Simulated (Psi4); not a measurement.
# CuCl (cuprous chloride) at HSE06/cc-pVTZ, part 2 of 2

Psi4 1.11. Earlier steps stand in the parts before.

### 3 The triplet at the same level

Input file clcu.xyz:

```xyz
2
ClCu
Cl     0.898300    -0.345200     0.446400
Cu    -0.868800     0.285000    -0.442400
```

Input file calc.py:

```python
import psi4

psi4.set_memory('1600 MB')
psi4.set_num_threads(1)
psi4.set_output_file('output.dat', False)

with open('clcu.xyz') as f:
    atoms = ''.join(f.readlines()[2:])
molecule = psi4.geometry('0 3\n' + atoms + 'symmetry c1\nno_reorient\nno_com')

options = {'basis': 'cc-pVTZ', 'reference': 'uks', 'puream': True, 'e_convergence': 1e-09, 'd_convergence': 1e-08, 'scf_type': 'pk', 'dft_radial_points': 99, 'dft_spherical_points': 590, 'maxiter': 100}
psi4.set_options(options)

result, w = psi4.energy("hse06", molecule=molecule, return_wfn=True)
psi4.oeprop(w, "MAYER_INDICES", "WIBERG_LOWDIN_INDICES", "QUADRUPOLE")
print(f'hse06 energy: {result:.10f} Eh')
```

The run is started by

```console
$ python calc.py
```

output.dat:

```text
Psi4 1.11 release

   => Loading Basis Set <=

    Name: CC-PVTZ
    Role: ORBITAL
    Keyword: BASIS

         ---------------------------------------------------------
                                   SCF
                              UKS Reference
                        1 Threads,   1525 MiB Core
         ---------------------------------------------------------

  ==> Geometry <==

    Molecular point group: c1
    Full point group: C1

    Geometry (in Angstrom), charge = 0, multiplicity = 3:

       Center              X                  Y                   Z               Mass
    ------------   -----------------  -----------------  -----------------  -----------------
         CL           0.898300000000    -0.345200000000     0.446400000000    34.968852682000
         CU          -0.868800000000     0.285000000000    -0.442400000000    62.929597720000

  Running in c1 symmetry.

  Rotational constants: A =    299.22827  B =      0.16174  C =      0.16166 [cm^-1]
  Rotational constants: A = 8970637.90936  B =   4848.92894  C =   4846.30935 [MHz]
  Nuclear repulsion =  125.667077291083601

  Charge       = 0
  Multiplicity = 3
  Electrons    = 46
  Nalpha       = 24
  Nbeta        = 22

  ==> Algorithm <==

  SCF Algorithm Type is PK.
  DIIS enabled.
  MOM disabled.
  Fractional occupation disabled.
  Guess Type is SAD.
  Energy threshold   = 1.00e-09
  Density threshold  = 1.00e-08
  Integral threshold = 1.00e-12

  ==> Primary Basis <==

  Basis Set: CC-PVTZ
    Blend: CC-PVTZ
    Number of shells: 32
    Number of basis functions: 102
    Number of Cartesian functions: 123
    Spherical Harmonics?: true
    Max angular momentum: 4

  ==> DFT Potential <==

   => LibXC <=

    Version 7.1.2

   => Composite Functional: HSE06 <=

    HSE06 Hyb-GGA Exchange-Correlation Functional

    Deriv               =              1
    GGA                 =           TRUE
    Meta                =          FALSE

    Exchange Hybrid     =           TRUE
    MP2 Hybrid          =          FALSE

   => Exchange Functionals <=

    1.0000   short-range part of the PBE (default w=0 gives PBEh) [omega = 0.1100]
    -0.2500   short-range part of the PBE (default w=0 gives PBEh) [omega = 0.1100]

   => Exact (HF) Exchange <=

    -0.2500            HF,LR [omega = 0.1100]
    0.2500               HF

   => Correlation Functionals <=

    1.0000   Perdew, Burke & Ernzerhof

   => LibXC Density Thresholds  <==

    XC_HYB_GGA_XC_HSE06:  1.00E-15

   => Molecular Quadrature <=

    Radial Scheme          =       TREUTLER
    Pruning Scheme         =           NONE
    Nuclear Scheme         =       TREUTLER

    Blocking Scheme        =         OCTREE
    BS radius alpha        =              1
    Pruning alpha          =              1
    Radial Points          =             99
    Spherical Points       =            590
    Total Points           =         111073
    Total Blocks           =            923
    Max Points             =            256
    Max Functions          =            102
    Weights Tolerance      =       1.00E-15

  ==> Integral Setup <==

  Using in-core PK algorithm.
   Calculation information:
      Number of atoms:                   2
      Number of AO shells:              32
      Number of primitives:            276
      Number of atomic orbitals:       123
      Number of basis functions:       102

      Integral cutoff                 1.00e-12
      Number of threads:                 1

  Performing in-core PK
  Using 41398893 doubles for integral storage.
  We computed 139607 shell quartets total.
  Whereas there are 139656 unique shell quartets.

  Computing range-separated integrals for PK
  We computed 139607 wK shell quartets total.
  Whereas there are 139656 wK unique shell quartets.

  ==> DiskJK: Disk-Based J/K Matrices <==

    J tasked:                  Yes
    K tasked:                  Yes
    wK tasked:                 Yes
    Omega:               1.100E-01
    Memory [MiB]:              874
    Schwarz Cutoff:          1E-12

  Cached 100.0% of DFT collocation blocks in 0.264 [GiB].

  Minimum eigenvalue in the overlap matrix is 6.3358451010E-04.
  Reciprocal condition number of the overlap matrix is 1.4857237239E-04.
    Using symmetric orthogonalization.

  ==> Pre-Iterations <==

  SCF Guess: Superposition of Atomic Densities via on-the-fly atomic UHF (no occupation information).

   -------------------------
    Irrep   Nso     Nmo
   -------------------------
     A        102     102
   -------------------------
    Total     102     102
   -------------------------

  ==> Iterations <==

                        Total Energy        Delta E     RMS |[F,P]|

   @UKS iter SAD: -2098.03291867651296   -2.09803e+03   0.00000e+00
   @UKS iter   1: -2096.49941123132385    1.53351e+00   4.71780e-02 ADIIS/DIIS
   @UKS iter   2: -2054.90682056865717    4.15926e+01   9.36186e-02 ADIIS/DIIS
   @UKS iter   3: -2098.30741565707785   -4.34006e+01   3.70869e-02 ADIIS/DIIS
   @UKS iter   4: -2100.33120033712657   -2.02378e+00   2.20974e-03 ADIIS/DIIS
   @UKS iter   5: -2100.20465216860612    1.26548e-01   6.29292e-03 ADIIS/DIIS
   @UKS iter   6: -2100.35925736645686   -1.54605e-01   9.75450e-04 ADIIS/DIIS
   @UKS iter   7: -2100.36150170841620   -2.24434e-03   2.57345e-04 ADIIS/DIIS
   @UKS iter   8: -2100.36176914983162   -2.67441e-04   1.51708e-04 ADIIS/DIIS
   @UKS iter   9: -2100.36181661685623   -4.74670e-05   1.20530e-04 ADIIS/DIIS
   @UKS iter  10: -2100.36185118415369   -3.45673e-05   4.04633e-05 DIIS
   @UKS iter  11: -2100.36185577784909   -4.59370e-06   7.86461e-06 DIIS
   @UKS iter  12: -2100.36185591172534   -1.33876e-07   1.02103e-06 DIIS
   @UKS iter  13: -2100.36185593505252   -2.33272e-08   4.44840e-07 DIIS
   @UKS iter  14: -2100.36185593554137   -4.88853e-10   1.58694e-08 DIIS
   @UKS iter  15: -2100.36185593554319   -1.81899e-12   2.00573e-09 DIIS
  Energy and wave function converged.

  ==> Post-Iterations <==

   Electrons on quadrature grid:
      Nalpha   =   23.9999997842 ; deviation = -2.158e-07
      Nbeta    =   21.9999998082 ; deviation = -1.918e-07
      Ntotal   =   45.9999995924 ; deviation = -4.076e-07

   @Spin Contamination Metric:   4.730470186E-03
   @S^2 Expected:                2.000000000E+00
   @S^2 Observed:                2.004730470E+00
   @S   Expected:                1.000000000E+00
   @S   Observed:                1.000000000E+00

    Orbital Energies [Eh]
    ---------------------

    Alpha Occupied:

       1A   -323.465555     2A   -101.730527     3A    -39.080185
       4A    -34.247014     5A    -34.245823     6A    -34.215413
       7A     -9.526574     8A     -7.258432     9A     -7.255260
      10A     -7.251322    11A     -4.522024    12A     -3.015374
      13A     -3.013724    14A     -2.955859    15A     -0.831709
      16A     -0.499520    17A     -0.473734    18A     -0.441592
      19A     -0.434866    20A     -0.432168    21A     -0.365814
      22A     -0.347419    23A     -0.327396    24A     -0.198368

    Alpha Virtual:

      25A     -0.039450    26A     -0.032923    27A      0.020386
      28A      0.044073    29A      0.127950    30A      0.133932
      31A      0.189133    32A      0.289145    33A      0.336035
      34A      0.341356    35A      0.341499    36A      0.348499
      37A      0.364535    38A      0.372851    39A      0.445555
      40A      0.477477    41A      0.477764    42A      0.555452
      43A      0.594094    44A      0.648649    45A      0.659455
      46A      0.855392    47A      0.867976    48A      0.870403
      49A      1.054856    50A      1.827624    51A      1.828501
      52A      1.850478    53A      1.882375    54A      1.882596
      55A      1.949170    56A      1.949250    57A      1.970794
      58A      1.982734    59A      2.062040    60A      2.062056
      61A      2.062637    62A      2.062706    63A      2.103319
      64A      2.203529    65A      2.221250    66A      2.235260
      67A      2.246332    68A      2.251018    69A      2.782802
      70A      3.460127    71A      3.460928    72A      3.473924
      73A      3.473965    74A      3.532591    75A      3.553729
      76A      3.564957    77A      3.865050    78A      4.116488
      79A      4.153527    80A      4.455341    81A      4.790020
      82A      7.719116    83A      7.719296    84A      7.729025
      85A      7.779917    86A      8.095195    87A     13.425808
      88A     13.429577    89A     13.432733    90A     13.464020
      91A     13.464761    92A     13.491271    93A     13.571111
      94A     13.653990    95A     13.656090    96A     13.679013
      97A     13.679365    98A     13.688272    99A     13.710618
     100A     13.710670   101A     13.713932   102A     13.717991

    Beta Occupied:

       1A   -323.464007     2A   -101.727545     3A    -39.058666
       4A    -34.223545     5A    -34.220980     6A    -34.210379
       7A     -9.523508     8A     -7.251253     9A     -7.250690
      10A     -7.249621    11A     -4.474600    12A     -2.948157
      13A     -2.946912    14A     -2.940690    15A     -0.811357
      16A     -0.455167    17A     -0.418643    18A     -0.409151
      19A     -0.405068    20A     -0.347059    21A     -0.337218
      22A     -0.318807

    Beta Virtual:

      23A     -0.228579    24A     -0.110232    25A     -0.004327
      26A     -0.003340    27A      0.038748    28A      0.082137
      29A      0.154694    30A      0.156446    31A      0.221780
      32A      0.303347    33A      0.362675    34A      0.362995
      35A      0.372207    36A      0.378589    37A      0.379014
      38A      0.381166    39A      0.461073    40A      0.497913
      41A      0.498250    42A      0.580430    43A      0.624474
      44A      0.676417    45A      0.677650    46A      0.884161
      47A      0.889786    48A      0.896800    49A      1.075967
      50A      1.847750    51A      1.867722    52A      1.877072
      53A      1.896585    54A      1.897121    55A      1.969994
      56A      1.970638    57A      1.990102    58A      1.990470
      59A      2.075053    60A      2.075331    61A      2.078141
      62A      2.078173    63A      2.115231    64A      2.229896
      65A      2.231735    66A      2.255753    67A      2.258932
      68A      2.262454    69A      2.803999    70A      3.486288
      71A      3.486294    72A      3.502376    73A      3.503781
      74A      3.579471    75A      3.583575    76A      3.586246
      77A      3.893616    78A      4.152482    79A      4.168373
      80A      4.484309    81A      4.799010    82A      7.739161
      83A      7.739376    84A      7.800212    85A      7.816620
      86A      8.113635    87A     13.479411    88A     13.479727
      89A     13.496969    90A     13.498854    91A     13.511213
      92A     13.515578    93A     13.598353    94A     13.707969
      95A     13.710977    96A     13.712011    97A     13.714089
      98A     13.721565    99A     13.730258   100A     13.730806
     101A     13.731719   102A     13.733180

    Final Occupation by Irrep:
              A
    DOCC [    22 ]
    SOCC [     2 ]
    NA   [    24 ]
    NB   [    22 ]

  @UKS Final Energy: -2100.36185593554319

   => Energetics <=

    Nuclear Repulsion Energy =            125.6670772910836007
    One-Electron Energy =               -3169.7107613315624803
    Two-Electron Energy =                1016.0892764179867527
    DFT Exchange-Correlation Energy =     -72.4074483130507645
    Empirical Dispersion Energy =           0.0000000000000000
    VV10 Nonlocal Energy =                  0.0000000000000000
    Total Energy =                      -2100.3618559355431898

  UHF NO Occupations:
  HONO-2 :   22  A 1.9983579
  HONO-1 :   23  A 1.0000000
  HONO-0 :   24  A 1.0000000
  LUNO+0 :   25  A 0.0016421
  LUNO+1 :   26  A 0.0002556
  LUNO+2 :   27  A 0.0002301
  LUNO+3 :   28  A 0.0000986

Computation Completed

Properties will be evaluated at   0.000000,   0.000000,   0.000000 [a0]

Properties computed using the SCF density matrix

 Multipole Moments:

 ------------------------------------------------------------------------------------
     Multipole            Electronic (a.u.)      Nuclear  (a.u.)        Total (a.u.)
 ------------------------------------------------------------------------------------

 L = 1.  Multiply by 2.5417464519 to convert [e a0] to [Debye]
 Dipole X            :         18.4341714          -18.7538310           -0.3196597
 Dipole Y            :         -4.4149176            4.5289176            0.1140001
 Dipole Z            :          9.7428971           -9.9036767           -0.1607795
 Magnitude           :                                                    0.3755374

 ------------------------------------------------------------------------------------

	total time  =        291 seconds =       4.85 minutes

Properties will be evaluated at   0.000000,   0.000000,   0.000000 [a0]
OEProp: No title given, name of density matrix used for the following properties is 'SCF alpha density'

 Multipole Moments:

 ------------------------------------------------------------------------------------
     Multipole            Electronic (a.u.)      Nuclear  (a.u.)        Total (a.u.)
 ------------------------------------------------------------------------------------

 L = 1.  Multiply by 2.5417464519 to convert [e a0] to [Debye]
 Dipole X            :         18.4341714          -18.7538310           -0.3196597
 Dipole Y            :         -4.4149176            4.5289176            0.1140001
 Dipole Z            :          9.7428971           -9.9036767           -0.1607795
 Magnitude           :                                                    0.3755374

 L = 2.  Multiply by 1.3450342976 to convert [e a0^2] to [Debye ang]
 Quadrupole XX       :       -148.4333540          127.1571155          -21.2762386
 Quadrupole XY       :         45.0707814          -44.4676696            0.6031118
 Quadrupole XZ       :        -64.7462087           64.1483785           -0.5978301
 Quadrupole YY       :        -35.3000335           15.6458945          -19.6541391
 Quadrupole YZ       :         22.7702525          -22.4123234            0.3579291
 Quadrupole ZZ       :        -52.7068359           32.3661867          -20.3406492
 Traceless XX        :        -69.6199462           68.7673833           -0.8525630
 Traceless YY        :         43.5133743          -42.7438377            0.7695366
 Traceless ZZ        :         26.1065719          -26.0235455            0.0830264

 ------------------------------------------------------------------------------------

  Mayer Bond Indices:

  Total Bond Index:
  Irrep: 1 Size: 2 x 2

                 1                   2

    1     0.00000000000000     1.08584590417511
    2     1.08584590417511     0.00000000000000

  Alpha Contribution:
  Irrep: 1 Size: 2 x 2

                 1                   2

    1     0.00000000000000     0.28125108131174
    2     0.28125108131174     0.00000000000000

  Beta Contribution:
  Irrep: 1 Size: 2 x 2

                 1                   2

    1     0.00000000000000     0.80459482286337
    2     0.80459482286337     0.00000000000000

  Atomic Valences:

 #  #
 Irrep: 1
      1:    1.085845904175113
      2:    1.085845904175113

  Wiberg Bond Indices using Orthogonal Lowdin Orbitals:

  Total Bond Index:
  Irrep: 1 Size: 2 x 2

                 1                   2

    1     0.00000000000000     2.04221771359320
    2     2.04221771359320     0.00000000000000

  Alpha Contribution:
  Irrep: 1 Size: 2 x 2

                 1                   2

    1     0.00000000000000     0.84359427266231
    2     0.84359427266231     0.00000000000000

  Beta Contribution:
  Irrep: 1 Size: 2 x 2

                 1                   2

    1     0.00000000000000     1.19862344093089
    2     1.19862344093089     0.00000000000000

  Atomic Valences:

 #  #
 Irrep: 1
      1:    2.042217713593200
      2:    2.042217713593200
```

Standard output:

```text
hse06 energy: -2100.3618559355 Eh
```

Wall time 4.9 min (1 thread of Intel Xeon Platinum 8488C (Sapphire Rapids), shared host); peak memory 1.8 GiB.

### 4 Results

What follows sums up all 2 parts.

At HSE06/cc-pVTZ:

| quantity | value |
| --- | --- |
| singlet: total energy | -2100.44884 Eh |
| singlet: dipole moment | 5.12 D |
| singlet: HOMO energy | -7.06 eV |
| singlet: LUMO energy | -3.31 eV |
| singlet: HOMO–LUMO gap | 3.75 eV |
| triplet: total energy | -2100.36186 Eh |
| triplet: dipole moment | 0.95 D |
| triplet: HOMO energy (highest over α and β) | -5.40 eV |
| triplet: ⟨S²⟩ | 2.005 |
| vertical energy of the triplet above the singlet | 2.367 eV |

In words: At this shape the triplet lies 2.37 eV (228 kJ/mol) above the singlet.
